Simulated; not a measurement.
# HfBrF3: the cost of one run

Program: an electronic-structure code. Level of theory: DFT PBE, scalar-relativistic, plane waves, PAW. These are calculated values, not measurements.

### 1 The starting structure

Symmetry: R3m, No. 160, trigonal system. Conventional cell: a = 5.863 Å, b = 5.863 Å, c = 7.235 Å, α = 90.00°, β = 90.00°, γ = 120.00°. Hf (site symmetry 3m) has 12 F at 2.84 to 3.09 Å as nearest neighbours. Around Br (site symmetry 3m) lie 3 F at 1.67 Å. F (site symmetry m) has 1 Br at 1.67 Å as nearest neighbours.

Coordinates:

```cif
data_structure
_symmetry_space_group_name_H-M 'P 1'
_symmetry_Int_Tables_number 1
_cell_length_a 4.1564
_cell_length_b 4.1564
_cell_length_c 4.1564
_cell_angle_alpha 89.717
_cell_angle_beta 89.717
_cell_angle_gamma 89.717
_cell_volume 71.80
loop_
_atom_site_label
_atom_site_type_symbol
_atom_site_fract_x
_atom_site_fract_y
_atom_site_fract_z
_atom_site_occupancy
Hf1 Hf 0.51564 0.51564 0.51564 1
Br1 Br 0.00105 0.00105 0.00105 1
F1 F 0.03653 0.60194 0.03653 1
F2 F 0.03653 0.03653 0.60194 1
F3 F 0.60194 0.03653 0.03653 1
```

Recipe of the guess: species swapped into a database cell of RbIO3 (R3m, No. 160), with Hf on the Rb sites, Br on the I sites and F on the O sites. Lengths come from tabulated atomic sizes and are only a guess.

### 2 The guess as it stands, on a coarse mesh

Contents of input.yaml:

```yaml
crystal:
  lattice:
    - [2.93171065, 1.69262393, 2.41151927]
    - [-2.93171065, 1.69262393, 2.41151927]
    - [0.0, -3.38524787, 2.41151927]
  atoms:
    - { symbol: Hf, position: [0.51564294, 0.51564294, 0.51564294] }
    - { symbol: Br, position: [0.0010502, 0.0010502, 0.0010502] }
    - { symbol: F, position: [0.03653259, 0.60194165, 0.03653259] }
    - { symbol: F, position: [0.03653259, 0.03653259, 0.60194165] }
    - { symbol: F, position: [0.60194165, 0.03653259, 0.03653259] }
basis:
  ecutwfc: 420
kpoints:
  mp_grid: { grid: [6, 6, 6] }
hamiltonian:
  xc: pbe
scf:
  occupations: { method: gaussian, width: 0.1 }
  lower_state_search: "off"
output:
  forces: true
  stress: true
  eigenvalues: true
```

Run with:

```console
> dft run input.yaml --threads 1 --pin off --max-ram 2560MiB --backend cpu --events-out ev --progress --plain --runs-dir out
```

**Question.** How long does this run take on 1 thread of Intel Xeon Platinum 8488C (Sapphire Rapids), shared host, and how much memory does it need?

About 8.2 s, with a peak of 0.4 GiB.
